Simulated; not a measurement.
# Ga2Si3: one candidate structure

Aim: relax Ga2Si3 from this start, A-type sesquioxide type (P-3m1, No. 164), and see where it ends.

Method: DFT PBE, scalar-relativistic, plane waves, PAW.

**1. The structure to begin with**

It takes space group P-3m1 (No. 164, trigonal). The conventional cell has a = 3.869 Å, b = 3.869 Å, c = 6.020 Å, α = 90.00°, β = 90.00°, γ = 120.00°. Ga (site symmetry 3m) has 7 Si at 2.33 to 2.68 Å as nearest neighbours. Si (site symmetry -3m) has 6 Ga at 2.68 Å as nearest neighbours. Si (site symmetry 3m) is surrounded by 4 Ga at 2.33 to 2.41 Å.

As a file:

```
Ga Si
1.0
     3.86922    0.00000    0.00000
    -1.93461    3.35084    0.00000
     0.00000    0.00000    6.01987
Ga Si
2 3
Direct
  0.33333 0.66667 0.24500
  0.66667 0.33333 0.75500
  0.00000 0.00000 0.00000
  0.33333 0.66667 0.64500
  0.66667 0.33333 0.35500
```

**2. Quick check of gap, pressure and forces**

File input.yaml:

```yaml
crystal:
  lattice:
    - [3.8692151247, 0.0, 0.0]
    - [-1.9346075624, 3.3508385907, 0.0]
    - [0.0, 0.0, 6.0198702321]
  atoms:
    - { symbol: Ga, position: [0.3333333333, 0.6666666667, 0.245] }
    - { symbol: Ga, position: [0.6666666667, 0.3333333333, 0.755] }
    - { symbol: Si, position: [0.0, 0.0, 0.0] }
    - { symbol: Si, position: [0.3333333333, 0.6666666667, 0.645] }
    - { symbol: Si, position: [0.6666666667, 0.3333333333, 0.355] }
basis:
  ecutwfc: 420
kpoints:
  mp_grid: { grid: [6, 6, 4] }
hamiltonian:
  xc: pbe
scf:
  occupations: { method: gaussian, width: 0.1 }
  lower_state_search: "off"
output:
  forces: true
  stress: true
  eigenvalues: true
```

Command:

```console
$ dft run input.yaml --threads 1 --pin off --max-ram 2560MiB --backend cpu --events-out ev --progress --plain --runs-dir out
```

Log (excerpt; [...] marks lines left out):

```text
[...]
SCF converged after 7 iterations
Free energy (F): -9470.229722 eV
[...]
E sigma→0 (E₀):  -9470.222818 eV
Entropy (-TS):   -0.013810 eV (-2.762 meV/atom)
Fermi energy:    10.679567 eV
[...]
--- Forces (eV/Å), atoms counted from 1 ---
  atom   1  Ga    -0.00000000    -0.00000000    -2.02357642
  atom   2  Ga     0.00000000     0.00000000     2.02357642
  atom   3  Si     0.00000000     0.00000000     0.00000000
  atom   4  Si     0.00000000    -0.00000000     0.13304868
  atom   5  Si     0.00000000     0.00000000    -0.13304868
[...]
--- Stress (GPa, compression-positive) ---
       19.221602      -0.000000       0.000000
       -0.000000      19.221602       0.000000
        0.000000       0.000000      19.585439
  P = ⅓ Tr σ = 19.3429 GPa (193.429 kbar)
--- Band table (eV; the first three rows and the last of 24) ---
  k-point 0: bands = ["-4.5237", "-4.4882", "-4.4882", "-4.4778", "-4.4778", "-4.4713", "-4.3834", "-4.3834", "-4.3534", "-4.3534", "-2.9687", "0.8757", "1.5799", "8.6375", "8.6375", "9.8449", "10.5052", "10.5052", "11.2370", "11.7317", "11.7317", "11.8719", "14.1420", "14.5471"]
[...]
```

It took 3 s on 1 thread of AMD EPYC 7R43 (Zen 3), shared host; peak memory 0.37 GiB.

From the probe: pressure 19.3 GPa, largest force 2.02 eV/Å, gap on this mesh none (metal). Stress or forces are large, so a loose relaxation on a coarse mesh comes first.

**3. A loose first relaxation**

input.yaml: that of step 2 with these lines changed.

```diff
@@ -24 +24,6 @@
   eigenvalues: true
+relax:
+  adjacent_minimum: "off"
+  f_tol: 0.04
+  max_steps: 70
+  cell: { stress_tol: 0.4 }
```

Command:

```console
$ dft run input.yaml --threads 1 --pin off --max-ram 2560MiB --backend cpu --events-out ev --progress --plain --runs-dir out
```

Log:

```text
Warning: RAYON_NUM_THREADS=1 ignored (pool sized by the plan → 1); use --threads N
Engine: dft, x86_64-unknown-linux-gnu
Pseudopotentials: kind: paw
Pseudopotential: Ga, paw, valence charge 13, recommended cutoff 420 eV (normal), Ga.paw
Pseudopotential: Si, paw, valence charge 4, recommended cutoff 420 eV (normal), Si.paw
Functional definition: PBE
  parameter kappa = 0.804
  parameter beta = 0.06672455060314922
  exchange = pbe_x(kappa = kappa, mu = beta*pi^2/3)
  correlation = pbe_c(beta = beta)
Crystal: 5 atoms, lattice volume = 78.048 Å³
Basis set: ecut = 420 eV, 1533 PW (Γ), exchange–correlation on 54×54×90 points (8 copies of the dense FFT grid, shifted against one another)
Bands: 24, of which v1, the nominal top of the filled ones, is band 19 counted from 1 (18 counted from 0)
Symmetry: 12 space group operations
Space group: P-3m1 (ITA 164), of the structure as read, at distance tolerance 4.3e-5 Å
k-points: 24 of 144
Non-local potential: Ga, projectors of the file, l = 0: 2, l = 1: 2, l = 2: 3, l = 3: 1
Non-local potential: Si, projectors of the file, l = 0: 2, l = 1: 2, l = 2: 2
PAW form: soft (Blöchl's): semilocal exchange-correlation on the pseudo side does not see the compensation charge
PAW one-centre angular grid: Ga, 590 points (default); XC on 64 Gauss nodes
PAW one-centre angular grid: Si, 110 points (default); XC on 64 Gauss nodes
Initial density: superposition of atomic densities (neutral atoms: chi_scale 0, normalization atom), corrected by the library's trained network
Initial wavefunctions: pseudopotential atomic-orbital guess
Functional: x = pbe(κ = 0.804, μ = 0.2195149727645171), c = pbe(β = 0.06672455060314922)
SCF iter   1: F=—  HF=-9470.241917 eV  |F-HF|=—  |Δ(HF+E_count)|=         —  Δρ=3.83e-3  dr2=5.10e-2  ethr=1.77e-3  ⟨swp⟩=6.7  Hψ=2785  notcnv=0
preconditioner: auto → Kerker (q_TF=auto, 2.420 Å⁻¹)  [metal: Δε(μ)=0.004 eV  Ē_g=13.031 eV  σ=0.100 eV  W_gap=0.02  n_scr=22 (ndim 8)  ℏωp=25.9 eV  f_vac=0.000  D(μ)=2.65/eV (n_scr^D=22)]
SCF iter   2: F=—  HF=-9470.232566 eV  |F-HF|=—  |Δ(HF+E_count)|=   9.35e-3  Δρ=2.35e-3  dr2=1.51e-2  ethr=1.34e-4  ⟨swp⟩=1.0  Hψ=768  notcnv=0
SCF iter   3: F=—  HF=-9470.231415 eV  |F-HF|=—  |Δ(HF+E_count)|=   1.15e-3  Δρ=1.65e-3  dr2=1.97e-3  ethr=3.98e-5  ⟨swp⟩=2.0  Hψ=1011  notcnv=0
SCF iter   4: F=—  HF=-9470.229790 eV  |F-HF|=—  |Δ(HF+E_count)|=   1.62e-3  Δρ=4.40e-4  dr2=1.92e-4  ethr=5.18e-6  ⟨swp⟩=2.1  Hψ=991  notcnv=0
SCF iter   5: F=—  HF=-9470.229738 eV  |F-HF|=—  |Δ(HF+E_count)|=   5.19e-5  Δρ=1.49e-4  dr2=2.05e-5  ethr=5.06e-7  ⟨swp⟩=2.0  Hψ=1015  notcnv=0
SCF iter   6: F=—  HF=-9470.229723 eV  |F-HF|=—  |Δ(HF+E_count)|=   1.52e-5  Δρ=4.40e-5  dr2=1.46e-6  ethr=5.39e-8  ⟨swp⟩=2.3  Hψ=1025  notcnv=0
SCF iter   7: F=-9470.229722 eV  HF=-9470.229722 eV  |F-HF|=7.36e-8  |Δ(HF+E_count)|=   8.82e-8  Δρ=1.14e-5  dr2=8.05e-8  ethr=2.63e-10  ⟨swp⟩=5.9  Hψ=2752  notcnv=0
SCF 1 converged in 7 iterations: F = -9470.229722 eV  dr2 = 8.05e-8
relax step   1: F+E_penalty+E_count = -9470.22972235 eV  Δ(F+E_penalty+E_count) = +0.000e0 eV  max|allowed force component| = 2.024e0 eV/Å  Δτ_max = 0.0000 Å  P = +19.343 GPa  Ω = 78.048 Å³  (7 SCF iters, dr2 threshold 1.00e-7 eV, accepted)
Crystal: 5 atoms, lattice volume = 87.275 Å³
Basis set: ecut = 420 eV, 1713 PW (Γ), exchange–correlation on 54×54×90 points (8 copies of the dense FFT grid, shifted against one another)
Initial density: handed on by an earlier stage of this run
Initial wavefunctions: those handed on with the density
iter 1 solved again at ethr=1.20e-4 eV; its pass at ethr=3.10e-3 eV (dr2=4.58e-2 eV) is discarded
SCF iter   1: F=—  HF=-9471.042536 eV  |F-HF|=—  |Δ(HF+E_count)|=         —  Δρ=6.79e-3  dr2=4.67e-2  ethr=1.20e-4  ⟨swp⟩=1.5  Hψ=3931  notcnv=0
preconditioner: auto → Resta (q_TF=auto, 2.375 Å⁻¹)  ε∞=4.8  [insulator: Δε(μ)=0.100 eV  Ē_g=12.611 eV  σ=0.100 eV  W_gap=0.51  n_scr=22 (ndim 8)  ℏωp=24.5 eV  f_vac=0.001  D(μ)=2.24/eV (n_scr^D=22)  ε∞_Penn≈4.8]
SCF iter   2: F=—  HF=-9471.033616 eV  |F-HF|=—  |Δ(HF+E_count)|=   8.92e-3  Δρ=3.08e-3  dr2=7.62e-3  ethr=1.20e-4  ⟨swp⟩=2.9  Hψ=1046  notcnv=0
preconditioner: auto → Kerker (q_TF=auto, 2.375 Å⁻¹)  [metal: Δε(μ)=0.053 eV  Ē_g=12.537 eV  σ=0.100 eV  W_gap=0.28  n_scr=22 (ndim 8)  ℏωp=24.5 eV  f_vac=0.001  D(μ)=2.11/eV (n_scr^D=22)]
SCF iter   3: F=—  HF=-9471.032348 eV  |F-HF|=—  |Δ(HF+E_count)|=   1.27e-3  Δρ=1.59e-3  dr2=2.70e-3  ethr=2.01e-5  ⟨swp⟩=2.0  Hψ=816  notcnv=0
SCF iter   4: F=—  HF=-9471.032181 eV  |F-HF|=—  |Δ(HF+E_count)|=   1.66e-4  Δρ=7.55e-4  dr2=9.97e-4  ethr=7.10e-6  ⟨swp⟩=2.1  Hψ=851  notcnv=0
SCF iter   5: F=—  HF=-9471.032151 eV  |F-HF|=—  |Δ(HF+E_count)|=   3.03e-5  Δρ=3.11e-4  dr2=2.32e-4  ethr=2.62e-6  ⟨swp⟩=2.0  Hψ=1025  notcnv=0
SCF iter   6: F=—  HF=-9471.032199 eV  |F-HF|=—  |Δ(HF+E_count)|=   4.79e-5  Δρ=8.26e-5  dr2=1.28e-5  ethr=6.11e-7  ⟨swp⟩=2.2  Hψ=730  notcnv=0
SCF iter   7: F=—  HF=-9471.032207 eV  |F-HF|=—  |Δ(HF+E_count)|=   7.86e-6  Δρ=1.98e-5  dr2=7.36e-7  ethr=3.37e-8  ⟨swp⟩=2.5  Hψ=965  notcnv=0
SCF iter   8: F=-9471.032207 eV  HF=-9471.032207 eV  |F-HF|=6.93e-9  |Δ(HF+E_count)|=   3.25e-7  Δρ=4.84e-6  dr2=3.44e-8  ethr=1.32e-9  ⟨swp⟩=6.2  Hψ=2692  notcnv=0
SCF 2 converged in 8 iterations: F = -9471.032207 eV  dr2 = 3.44e-8
relax step   2: F+E_penalty+E_count = -9471.03220716 eV  Δ(F+E_penalty+E_count) = -8.025e-1 eV  max|allowed force component| = 1.097e0 eV/Å  Δτ_max = 0.0376 Å  P = +5.587 GPa  Ω = 87.275 Å³  energy of the carried Pulay correction = -2.620e-3 eV  (8 SCF iters, dr2 threshold 5.00e-7 eV, accepted)
Crystal: 5 atoms, lattice volume = 90.598 Å³
Basis set: ecut = 420 eV, 1785 PW (Γ), exchange–correlation on 54×54×90 points (8 copies of the dense FFT grid, shifted against one another)
iter 1 solved again at ethr=3.15e-4 eV; its pass at ethr=3.10e-3 eV (dr2=1.20e-1 eV) is discarded
SCF iter   1: F=—  HF=-9471.321413 eV  |F-HF|=—  |Δ(HF+E_count)|=         —  Δρ=8.52e-3  dr2=1.20e-1  ethr=3.15e-4  ⟨swp⟩=1.2  Hψ=3568  notcnv=0
preconditioner: auto → Kerker (q_TF=auto, 2.360 Å⁻¹)  [metal: Δε(μ)=0.060 eV  Ē_g=12.377 eV  σ=0.100 eV  W_gap=0.33  n_scr=22 (ndim 8)  ℏωp=24.0 eV  f_vac=0.000  D(μ)=2.84/eV (n_scr^D=22)]
SCF iter   2: F=—  HF=-9471.307309 eV  |F-HF|=—  |Δ(HF+E_count)|=   1.41e-2  Δρ=4.25e-3  dr2=3.22e-2  ethr=3.15e-4  ⟨swp⟩=2.1  Hψ=1005  notcnv=0
SCF iter   3: F=—  HF=-9471.305166 eV  |F-HF|=—  |Δ(HF+E_count)|=   2.14e-3  Δρ=1.73e-3  dr2=2.06e-3  ethr=8.48e-5  ⟨swp⟩=2.0  Hψ=1017  notcnv=0
SCF iter   4: F=—  HF=-9471.303174 eV  |F-HF|=—  |Δ(HF+E_count)|=   1.99e-3  Δρ=5.55e-4  dr2=3.19e-4  ethr=5.41e-6  ⟨swp⟩=2.3  Hψ=1072  notcnv=0
SCF iter   5: F=—  HF=-9471.303177 eV  |F-HF|=—  |Δ(HF+E_count)|=   2.42e-6  Δρ=2.06e-4  dr2=3.45e-5  ethr=8.39e-7  ⟨swp⟩=2.2  Hψ=1013  notcnv=0
SCF iter   6: F=—  HF=-9471.303167 eV  |F-HF|=—  |Δ(HF+E_count)|=   9.86e-6  Δρ=5.28e-5  dr2=3.64e-6  ethr=9.08e-8  ⟨swp⟩=2.0  Hψ=1020  notcnv=0
SCF iter   7: F=-9471.303169 eV  HF=-9471.303169 eV  |F-HF|=1.66e-8  |Δ(HF+E_count)|=   2.52e-6  Δρ=1.52e-5  dr2=4.73e-7  ethr=1.32e-9  ⟨swp⟩=7.7  Hψ=3328  notcnv=0
SCF 3 converged in 7 iterations: F = -9471.303169 eV  dr2 = 4.73e-7
relax step   3: F+E_penalty+E_count = -9471.30316930 eV  Δ(F+E_penalty+E_count) = -2.710e-1 eV  max|allowed force component| = 4.808e-1 eV/Å  Δτ_max = 0.1106 Å  P = +0.871 GPa  Ω = 90.598 Å³  energy of the carried Pulay correction = -3.494e-3 eV  (7 SCF iters, dr2 threshold 5.00e-7 eV, accepted)
[... from here on, the SCF cycles and remarks between the steps are left out ...]
relax step   4: F+E_penalty+E_count = -9471.60904247 eV  Δ(F+E_penalty+E_count) = -3.059e-1 eV  max|allowed force component| = 7.378e-1 eV/Å  Δτ_max = 0.1492 Å  P = -2.014 GPa  Ω = 93.060 Å³  energy of the carried Pulay correction = -4.120e-3 eV  (7 SCF iters, dr2 threshold 5.00e-7 eV, accepted)
relax step   5: F+E_penalty+E_count = -9471.99792930 eV  Δ(F+E_penalty+E_count) = -3.889e-1 eV  max|allowed force component| = 4.469e-1 eV/Å  Δτ_max = 0.1917 Å  P = -1.775 GPa  Ω = 93.436 Å³  energy of the carried Pulay correction = -4.214e-3 eV  (8 SCF iters, dr2 threshold 5.00e-7 eV, accepted)
relax step   6: F+E_penalty+E_count = -9472.02566066 eV  Δ(F+E_penalty+E_count) = -2.773e-2 eV  max|allowed force component| = 4.495e-1 eV/Å  Δτ_max = 0.1471 Å  P = +1.230 GPa  Ω = 93.122 Å³  energy of the carried Pulay correction = -4.136e-3 eV  (7 SCF iters, dr2 threshold 5.00e-7 eV, accepted)
relax step   7: F+E_penalty+E_count = -9472.07476100 eV  Δ(F+E_penalty+E_count) = -4.910e-2 eV  max|allowed force component| = 1.297e-1 eV/Å  Δτ_max = 0.0778 Å  P = -0.099 GPa  Ω = 92.259 Å³  energy of the carried Pulay correction = -3.918e-3 eV  (7 SCF iters, dr2 threshold 5.00e-7 eV, accepted)
relax step   8: F+E_penalty+E_count = -9472.08730455 eV  Δ(F+E_penalty+E_count) = -1.254e-2 eV  max|allowed force component| = 2.030e-1 eV/Å  Δτ_max = 0.0265 Å  P = +0.703 GPa  Ω = 90.870 Å³  energy of the carried Pulay correction = -3.564e-3 eV  (7 SCF iters, dr2 threshold 5.00e-7 eV, accepted)
relax step   9: F+E_penalty+E_count = -9472.09599040 eV  Δ(F+E_penalty+E_count) = -8.686e-3 eV  max|allowed force component| = 1.183e-2 eV/Å  Δτ_max = 0.0144 Å  P = +0.010 GPa  Ω = 91.660 Å³  energy of the carried Pulay correction = -3.766e-3 eV  (5 SCF iters, dr2 threshold 5.00e-7 eV, accepted)
relax step  10: F+E_penalty+E_count = -9472.13071956 eV  Δ(F+E_penalty+E_count) = -3.473e-2 eV  max|allowed force component| = 1.227e-2 eV/Å  Δτ_max = 0.0000 Å  P = +0.534 GPa  Ω = 91.660 Å³  stress off target by 1.68e0 GPa  SCF on the basis re-selected at this cell (its energy is not comparable with the rows above)  (7 SCF iters)
relax step  11: F+E_penalty+E_count = -9472.13797042 eV  Δ(F+E_penalty+E_count) = -7.251e-3 eV  max|allowed force component| = 2.521e-2 eV/Å  Δτ_max = 0.0130 Å  P = -0.062 GPa  Ω = 92.797 Å³  energy of the carried Pulay correction = -2.781e-4 eV  (6 SCF iters, dr2 threshold 5.00e-7 eV, accepted)
iter 1 solved again at ethr=5.90e-7 eV; its pass at ethr=3.10e-3 eV (dr2=2.24e-4 eV) is discarded
SCF iter   1: F=—  HF=-9472.137472 eV  |F-HF|=—  |Δ(HF+E_count)|=         —  Δρ=3.40e-4  dr2=2.42e-6  ethr=5.90e-7  ⟨swp⟩=2.4  Hψ=3975  notcnv=0
preconditioner: auto → Kerker (q_TF=auto, 2.351 Å⁻¹)  [metal: Δε(μ)=0.026 eV  Ē_g=12.406 eV  σ=0.100 eV  W_gap=0.14  n_scr=22 (ndim 8)  ℏωp=23.8 eV  f_vac=0.000  D(μ)=2.59/eV (n_scr^D=22)]
SCF iter   2: F=—  HF=-9472.138046 eV  |F-HF|=—  |Δ(HF+E_count)|=   5.74e-4  Δρ=1.73e-4  dr2=7.52e-7  ethr=6.36e-9  ⟨swp⟩=2.8  Hψ=1030  notcnv=0
SCF iter   3: F=—  HF=-9472.138254 eV  |F-HF|=—  |Δ(HF+E_count)|=   2.08e-4  Δρ=1.12e-5  dr2=6.34e-8  ethr=1.98e-9  ⟨swp⟩=2.0  Hψ=961  notcnv=0
SCF iter   4: F=—  HF=-9472.138255 eV  |F-HF|=—  |Δ(HF+E_count)|=   3.48e-7  Δρ=3.80e-6  dr2=2.43e-8  ethr=1.67e-10  ⟨swp⟩=2.2  Hψ=948  notcnv=0
SCF iter   5: F=—  HF=-9472.138255 eV  |F-HF|=—  |Δ(HF+E_count)|=   4.81e-8  Δρ=1.32e-6  dr2=5.42e-9  ethr=6.41e-11  ⟨swp⟩=2.6  Hψ=781  notcnv=0
SCF iter   6: F=-9472.138255 eV  HF=-9472.138255 eV  |F-HF|=6.91e-11  |Δ(HF+E_count)|=  5.58e-10  Δρ=3.92e-7  dr2=2.63e-10  ethr=8.42e-12  ⟨swp⟩=4.2  Hψ=1850  notcnv=0
SCF 12 converged in 6 iterations: F = -9472.138255 eV  dr2 = 2.63e-10
relax step  12: F+E_penalty+E_count = -9472.13825463 eV  Δ(F+E_penalty+E_count) = -2.842e-4 eV  max|allowed force component| = 2.517e-2 eV/Å  Δτ_max = 0.0000 Å  P = -0.065 GPa  Ω = 92.797 Å³  stress off target by 1.28e-1 GPa  SCF on the basis re-selected at this cell (its energy is not comparable with the rows above)  (6 SCF iters)
basis re-selected at this cell: Δ(F+E_penalty+E_count) = -2.842e-4 eV, ΔP = -0.002 GPa vs the last step (what re-selecting the basis moved, of the pressure what is left beyond the Pulay correction that the steps carried, after the strain that the cell walked since its last selection, with what the two solves' SCF thresholds leave and, on support functions, any second-order correction that the steps lacked; it is no measure of the basis error at this ecutwfc). This SCF's stress stands 1.28e-1 GPa from its target on what of the cell is left free (relax.cell.stress_tol is 4.00e-1 GPa) and its largest allowed force component is 2.52e-2 eV/Å (relax.f_tol is 4.00e-2 eV/Å): within both
SCF converged after 6 iterations
Free energy (F): -9472.138255 eV
Harris-Foulkes:  -9472.138255 eV  (|F-HF|=6.91e-11)
Internal energy: -9472.125291 eV  (E = F + TS)
E sigma→0 (E₀):  -9472.131773 eV
Entropy (-TS):   -0.012964 eV (-2.593 meV/atom)
Fermi energy:    8.330263 eV
--- Per-component energies (eV) ---
  E_band       = -69.489193
  E_kinetic    = 348.437728
  E_local      = -4450.568658  (includes V_loc(G=0)·N_el)
  E_nonlocal   = 923.363340
  E_hartree    = 2093.174395
  E_xc         = -303.715399
  E_vxc        = -255.848904  (∫ρ·V_xc dr)
  E_paw        = -5510.397447  (= ΣΔE_a)
  E_vpaw       = -821.221720  (= ΣTr[D̂ρ^β])
  E_aug_tail   = -0.000213  (compensation charges beyond the density's cutoff)
  E_ewald      = -2572.419036
  E_smearing   = -0.012964  (= −TS)
  E_closure    = -0.000000  (closes the sum)
  Σ components = -9472.138255   (vs F -9472.138255, Δ=0.00e0)
--- Forces (eV/Å), atoms counted from 1 ---
  atom   1  Ga    -0.00000000    -0.00000000    -0.00695444
  atom   2  Ga     0.00000000     0.00000000     0.00695444
  atom   3  Si     0.00000000     0.00000000     0.00000000
  atom   4  Si    -0.00000000     0.00000000     0.02516968
  atom   5  Si     0.00000000    -0.00000000    -0.02516968
  max |Σ_I F_I| component: 3.24e-17 eV/Å
--- Stress (GPa, compression-positive) ---
       -0.032681       0.000000       0.000000
        0.000000      -0.032681       0.000000
        0.000000       0.000000      -0.128419
  P = ⅓ Tr σ = -0.0646 GPa (-0.646 kbar)
--- Band table (eV; the first three rows and the last of 24) ---
  k-point 0: bands = ["-6.5133", "-6.5133", "-6.5096", "-6.5027", "-6.5008", "-6.5008", "-6.4638", "-6.4638", "-6.4321", "-6.4321", "-3.8815", "-1.8678", "0.0203", "6.4136", "7.1178", "7.2692", "7.2692", "9.1076", "9.1076", "9.3165", "11.1531", "11.1531", "11.4599", "11.4599"]
  k-point 1: bands = ["-6.5163", "-6.5139", "-6.5139", "-6.5002", "-6.5002", "-6.4949", "-6.4639", "-6.4639", "-6.4321", "-6.4321", "-3.7603", "-2.3518", "0.8575", "4.5056", "7.2837", "7.2837", "8.7909", "9.1676", "9.1676", "9.5775", "10.9886", "10.9886", "11.1106", "11.1106"]
  k-point 2: bands = ["-6.5197", "-6.5144", "-6.5144", "-6.4996", "-6.4996", "-6.4904", "-6.4639", "-6.4639", "-6.4321", "-6.4321", "-3.5693", "-2.7845", "2.4968", "2.5136", "7.2985", "7.2985", "9.1207", "9.2403", "9.2403", "10.5198", "10.6933", "10.6933", "11.0161", "11.0161"]
  k-point 23: bands = ["-6.5793", "-6.5253", "-6.5253", "-6.4828", "-6.4797", "-6.4797", "-6.4566", "-6.4344", "-6.4342", "-6.4342", "-0.0856", "-0.0856", "1.0136", "1.9746", "1.9746", "3.3122", "6.4059", "6.4059", "6.9647", "7.3391", "7.3391", "9.3673", "14.0663", "14.0663"]
--- Relaxed structure (10 steps of the walk, 10 accepted, 2 SCFs on fresh bases) ---
  F+E_penalty+E_count = -9472.13825463 eV   max|allowed force component| = 2.517e-2 eV/Å   (the final SCF, on the basis selected at the relaxed cell)
  cell:  # Å, volume = 92.7969 Å³
    - [3.812734889725941, 2.844619458853853e-11, 3.004934833407752e-17]
    - [-1.9063674448876056, 3.301925272383702, 3.004934833446584e-17]
    - [4.67519048949052e-17, 8.097667463069675e-17, 7.371055472081945]
  atoms:
    - { symbol: Ga, position: [0.3333333333333333, 0.6666666666666667, 0.18002710239596084] }
    - { symbol: Ga, position: [0.6666666666666666, 0.33333333333333337, 0.8199728976040392] }
    - { symbol: Si, position: [2.652459261553056e-33, 1.64764700668744e-33, -1.5560977909995503e-18] }
    - { symbol: Si, position: [0.3333333333333333, 0.6666666666666667, 0.568377443859291] }
    - { symbol: Si, position: [0.6666666666666666, 0.33333333333333337, 0.4316225561407091] }
```

Wall time 43 s (1 thread of AMD EPYC 7R43 (Zen 3), shared host); peak memory 0.43 GiB.

Relaxation path:

```
step  energy from step 1 (eV/cell)  largest force component (eV/Å)  pressure (GPa)  volume (Å³)
   1                        0.0000                          2.0236           19.34        78.05
   2                       -0.8025                          1.0966            5.59        87.28
   3                       -1.0734                          0.4808            0.87        90.60
   4                       -1.3793                          0.7378           -2.01        93.06
   5                       -1.7682                          0.4469           -1.77        93.44
   6                       -1.7959                          0.4495            1.23        93.12
   7                       -1.8450                          0.1297           -0.10        92.26
   8                       -1.8576                          0.2030            0.70        90.87
   9                       -1.8663                          0.0118            0.01        91.66
  10                       -1.9010                          0.0123            0.53        91.66
  11                       -1.9082                          0.0252           -0.06        92.80
  12                       -1.9085                          0.0252           -0.06        92.80
```

Step 1 is the start. Steps 10, 12 each repeat the geometry before them on a plane-wave basis chosen anew, so the energy can jump there without any move.

|  | before | after | change |
| --- | --- | --- | --- |
| a (Å) | 3.869 | 3.813 | -1.5 % |
| b (Å) | 3.869 | 3.813 | -1.5 % |
| c (Å) | 6.020 | 7.371 | +22.4 % |
| volume (Å³/atom) | 15.61 | 18.56 | +18.9 % |
| shortest distance (Å) | 2.330 | 2.421 | +3.9 % |
| space group (0.01 Å) | P-3m1 | P-3m1 | same |

The run keeps the 12 symmetry operations of the start, so it could not have lowered the symmetry.

[end of part 1 of 2]
